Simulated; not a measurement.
**Al(H2S)F3 (AlH2SF3): geometry optimisation**

Aim: relax Al(H2S)F3 (AlH2SF3) at this level.

Computed with an electronic-structure code. Level: RKS PBE0-D4/def2-SVP.

## Step 1: Starting geometry

7 atoms, charge 0, spin multiplicity 1.

Atoms are counted from 1 here; the program's logs count them from 0.

Bond lengths: Al1–S2 2.504 Å, Al1–F5 1.673 Å, Al1–F6 1.677 Å, Al1–F7 1.673 Å, S2–H3 1.365 Å, S2–H4 1.365 Å. Angles: S2–Al1–F5 99.2°, S2–Al1–F6 96.8°, S2–Al1–F7 99.1°, F5–Al1–F6 117.1°, F5–Al1–F7 119.6°, F6–Al1–F7 117.0°, Al1–S2–H3 93.7°, Al1–S2–H4 93.7°, H3–S2–H4 92.0°.

Geometry (Å):

```
Al    0.1363   -0.2333   -0.9964
S     0.1513   -0.2514    1.5080
H     0.5169    1.0602    1.6031
H    -1.1740    0.0605    1.6061
F     1.7857   -0.1983   -1.2742
F    -0.6991    1.2089   -1.1793
F    -0.7172   -1.6465   -1.2673
```

## Step 2: Relaxation

Input file input.yaml:

```yaml
crystal:
  periodic: [false, false, false]
  atoms:
    - { symbol: Al, position_ang: [0.136317, -0.233335, -0.996366] }
    - { symbol: S, position_ang: [0.151255, -0.251413, 1.507968] }
    - { symbol: H, position_ang: [0.516933, 1.060211, 1.603079] }
    - { symbol: H, position_ang: [-1.17396, 0.060473, 1.606083] }
    - { symbol: F, position_ang: [1.785687, -0.198289, -1.274231] }
    - { symbol: F, position_ang: [-0.699055, 1.208895, -1.179256] }
    - { symbol: F, position_ang: [-0.717178, -1.646542, -1.267287] }
basis:
  gaussian: { orbitals: def2-SVP }
hamiltonian:
  xc: pbe0
  dispersion: d4
output:
  forces: true
relax:
  f_tol: 0.003
  max_steps: 120
```

Command:

```console
$ dft run input.yaml --threads 1 --pin off --max-ram 2560MiB --backend cpu --events-out ev --progress --plain --runs-dir out
```

The log of the run:

```text
Warning: RAYON_NUM_THREADS=1 ignored (pool sized by the plan → 1); use --threads N
The last accepted step is kept in <dir> (removed where the run ends without a failure and the disk answers)
Engine: dft, aarch64-unknown-linux-gnu
Functional definition: PBE0
  parameter a = 0.25
  parameter kappa = 0.804
  parameter beta = 0.06672455060314922
  exchange = (1 - a)*pbe_x(kappa = kappa, mu = beta*pi^2/3) + a*exact_x
  correlation = pbe_c(beta = beta)
860 factors; integrals over basis functions are off by at most 3.9e-4 eV
mean field evaluation 1: about -25590.2969 eV, gradient 5.7e1 eV
mean field evaluation 2: about -25584.1025 eV, gradient 8.7e1 eV
mean field evaluation 4: about -25595.3811 eV, gradient 8.4e-1 eV
mean field evaluation 8: about -25595.4047 eV, gradient 2.7e-2 eV
mean field -25595.40466536 eV, -940.6137722636 hartree, gradient 2.2e-5 eV, S^2 0.000000; 0 other end points of the search recorded, 0 dependent functions left out
the calculation of the forces begins
reference -25595.40469547 eV, -940.6137733703 hartree; 29, 29 occupied and 59, 59 virtual orbitals, 860 factors
relax step   1: F+E_penalty+E_count = -25595.52112747 eV  Δ(F+E_penalty+E_count) = +0.000e0 eV  max|allowed force component| = 4.361e-1 eV/Å  Δτ_max = 0.0000 Å  (24 SCF iters, accepted)
these checks for a lower state are left out or cut short: starts, cluster_reference, orbital_swaps, neighbouring_geometries, increment
860 factors; integrals over basis functions are off by at most 3.8e-4 eV
mean field evaluation 16: about -25595.3934 eV, gradient 5.8e-3 eV
mean field -25595.41500415 eV, -940.6141522073 hartree, gradient 1.8e-5 eV, S^2 0.000000; 0 other end points of the search recorded, 0 dependent functions left out
the calculation of the forces begins
reference -25595.41503420 eV, -940.6141533116 hartree; 29, 29 occupied and 59, 59 virtual orbitals, 860 factors
relax step   2: F+E_penalty+E_count = -25595.53197591 eV  Δ(F+E_penalty+E_count) = -1.085e-2 eV  max|allowed force component| = 2.412e-1 eV/Å  Δτ_max = 0.0308 Å  (28 SCF iters, accepted)
these checks for a lower state are left out or cut short: starts, cluster_reference, orbital_swaps, neighbouring_geometries, increment
860 factors; integrals over basis functions are off by at most 3.7e-4 eV
mean field -25595.41806543 eV, -940.6142647071 hartree, gradient 1.7e-5 eV, S^2 0.000000; 0 other end points of the search recorded, 0 dependent functions left out
the calculation of the forces begins
reference -25595.41809547 eV, -940.6142658109 hartree; 29, 29 occupied and 59, 59 virtual orbitals, 860 factors
relax step   3: F+E_penalty+E_count = -25595.53538148 eV  Δ(F+E_penalty+E_count) = -3.406e-3 eV  max|allowed force component| = 7.300e-2 eV/Å  Δτ_max = 0.0301 Å  (28 SCF iters, accepted)
these checks for a lower state are left out or cut short: starts, cluster_reference, orbital_swaps, neighbouring_geometries, increment
860 factors; integrals over basis functions are off by at most 3.7e-4 eV
mean field evaluation 32: about -25595.4189 eV, gradient 3.0e-5 eV
mean field -25595.41888007 eV, -940.6142946444 hartree, gradient 1.7e-5 eV, S^2 0.000000; 0 other end points of the search recorded, 0 dependent functions left out
the calculation of the forces begins
reference -25595.41891014 eV, -940.6142957494 hartree; 29, 29 occupied and 59, 59 virtual orbitals, 860 factors
relax step   4: F+E_penalty+E_count = -25595.53608552 eV  Δ(F+E_penalty+E_count) = -7.040e-4 eV  max|allowed force component| = 2.908e-2 eV/Å  Δτ_max = 0.0107 Å  (28 SCF iters, accepted)
these checks for a lower state are left out or cut short: starts, cluster_reference, orbital_swaps, neighbouring_geometries, increment
860 factors; integrals over basis functions are off by at most 3.7e-4 eV
mean field -25595.41897752 eV, -940.6142982256 hartree, gradient 6.5e-6 eV, S^2 0.000000; 0 other end points of the search recorded, 0 dependent functions left out
the calculation of the forces begins
reference -25595.41900760 eV, -940.6142993312 hartree; 29, 29 occupied and 59, 59 virtual orbitals, 860 factors
relax step   5: F+E_penalty+E_count = -25595.53615523 eV  Δ(F+E_penalty+E_count) = -6.971e-5 eV  max|allowed force component| = 1.564e-2 eV/Å  Δτ_max = 0.0024 Å  (23 SCF iters, accepted)
these checks for a lower state are left out or cut short: starts, cluster_reference, orbital_swaps, neighbouring_geometries, increment
860 factors; integrals over basis functions are off by at most 3.8e-4 eV
mean field -25595.41902273 eV, -940.6142998874 hartree, gradient 7.4e-6 eV, S^2 0.000000; 0 other end points of the search recorded, 0 dependent functions left out
the calculation of the forces begins
reference -25595.41905282 eV, -940.6143009931 hartree; 29, 29 occupied and 59, 59 virtual orbitals, 860 factors
relax step   6: F+E_penalty+E_count = -25595.53617594 eV  Δ(F+E_penalty+E_count) = -2.071e-5 eV  max|allowed force component| = 1.857e-3 eV/Å  Δτ_max = 0.0035 Å  (22 SCF iters, accepted)
860 factors; integrals over basis functions are off by at most 3.8e-4 eV
mean field -25595.41902273 eV, -940.6142998874 hartree, gradient 7.4e-6 eV, S^2 0.000000; 1 other end points of the search recorded, 0 dependent functions left out
the calculation of the forces begins
reference -25595.41905282 eV, -940.6143009931 hartree; 29, 29 occupied and 59, 59 virtual orbitals, 860 factors
Total energy: -25595.53620603 eV, -940.6186062940 hartree
Atom 0 at     0.134485    -0.229166    -0.990674 Å, force     0.000789    -0.000669    -0.000993 eV/Å
Atom 1 at     0.147371    -0.241647     1.487713 Å, force     0.000867    -0.001301    -0.001857 eV/Å
Atom 2 at     0.516561     1.055111     1.601675 Å, force    -0.000963     0.000401    -0.000180 eV/Å
Atom 3 at    -1.168594     0.050430     1.605007 Å, force     0.000013     0.000483     0.000295 eV/Å
Atom 4 at     1.770180    -0.203089    -1.266970 Å, force     0.000589     0.000725     0.001065 eV/Å
Atom 5 at    -0.691851     1.201718    -1.179658 Å, force    -0.000069     0.000303     0.000438 eV/Å
Atom 6 at    -0.708154    -1.633358    -1.257101 Å, force    -0.001227     0.000058     0.001233 eV/Å
Dipole moment:    -0.145449     0.247678     0.976792 e Å
```

Run time: 22 s. Hardware: 1 thread of Arm Neoverse V2, shared host; peak memory 0.17 GiB.

Energy and force along the way:

| step | energy from step 1 (eV) | largest force component (eV/Å) |
| --- | --- | --- |
| 1 | 0.0000 | 0.4361 |
| 2 | -0.0108 | 0.2412 |
| 3 | -0.0143 | 0.0730 |
| 4 | -0.0150 | 0.0291 |
| 5 | -0.0150 | 0.0156 |
| 6 | -0.0150 | 0.0019 |

Bonds that changed most:

| bond | before (Å) | after (Å) | change (Å) |
| --- | --- | --- | --- |
| Al1–S2 | 2.504 | 2.478 | -0.026 |
| Al1–F5 | 1.673 | 1.659 | -0.014 |
| Al1–F7 | 1.673 | 1.659 | -0.014 |
| Al1–F6 | 1.677 | 1.663 | -0.014 |
| S2–H4 | 1.365 | 1.353 | -0.012 |
| S2–H3 | 1.365 | 1.353 | -0.012 |

## Step 3: What came out

| quantity | value |
| --- | --- |
| energy gained | 0.0150 eV |
| root mean square move | 0.015 Å |
| dipole moment | 4.89 D |

Bond lengths: Al1–S2 2.478 Å, Al1–F5 1.659 Å, Al1–F6 1.663 Å, Al1–F7 1.659 Å, S2–H3 1.353 Å, S2–H4 1.353 Å. Angles: S2–Al1–F5 99.3°, S2–Al1–F6 96.9°, S2–Al1–F7 99.1°, F5–Al1–F6 117.2°, F5–Al1–F7 119.2°, F6–Al1–F7 117.2°, Al1–S2–H3 94.6°, Al1–S2–H4 94.6°, H3–S2–H4 92.9°. No frequencies were computed here.
